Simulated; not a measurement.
# LiMnO2: the cost of one run

Method: DFT PBE, scalar-relativistic, plane waves, PAW.

## Step 1: The starting structure

Symmetry: P4/mmm, No. 123, tetragonal system. Conventional cell: a = 4.059 Å, b = 4.059 Å, c = 2.449 Å, α = 90.00°, β = 90.00°, γ = 90.00°. Around Li (site symmetry 4/mmm) lie 8 O at 2.37 Å and 2 Li at 2.45 Å. Around Mn (site symmetry 4/mmm) lie 4 O at 2.03 Å. O (site symmetry mmm) is surrounded by 2 Mn at 2.03 Å and 4 Li at 2.37 Å.

Coordinates:

```
Li Mn O
1.0
     4.05900    0.00000    0.00000
     0.00000    4.05900    0.00000
     0.00000    0.00000    2.44949
Li Mn O
1 1 2
Direct
  0.50000 0.50000 0.50000
  0.00000 0.00000 0.00000
  0.50000 0.00000 0.00000
  0.00000 0.50000 0.00000
```

A structure generator made this guess: perovskite family, infinite layers (P4/mmm, No. 123). The dimensions are guesses.

## Step 2: The guess as it stands, on a coarse mesh

Input file input.yaml:

```yaml
crystal:
  lattice:
    - [4.059, 0.0, 0.0]
    - [0.0, 4.059, 0.0]
    - [0.0, 0.0, 2.44948974]
  atoms:
    - { symbol: Li, position: [0.5, 0.5, 0.5] }
    - { symbol: Mn, position: [0.0, 0.0, 0.0], spin: 4.0 }
    - { symbol: O, position: [0.5, 0.0, 0.0] }
    - { symbol: O, position: [0.0, 0.5, 0.0] }
basis:
  ecutwfc: 420
kpoints:
  mp_grid: { grid: [4, 4, 8] }
hamiltonian:
  xc: pbe
scf:
  occupations: { method: gaussian, width: 0.1 }
  lower_state_search: "off"
output:
  forces: true
  stress: true
  eigenvalues: true
  populations: true
magnetization:
  spin_polarized: true
```

On the command line:

```console
$ dft run input.yaml --threads 1 --pin off --max-ram 2048MiB --backend cpu --events-out ev --progress --plain --runs-dir out
```

Q: Estimate wall time and peak memory on 1 thread of Intel Xeon 6975P-C (Granite Rapids), shared host.

About 4.6 s, with a peak of 0.39 GiB.
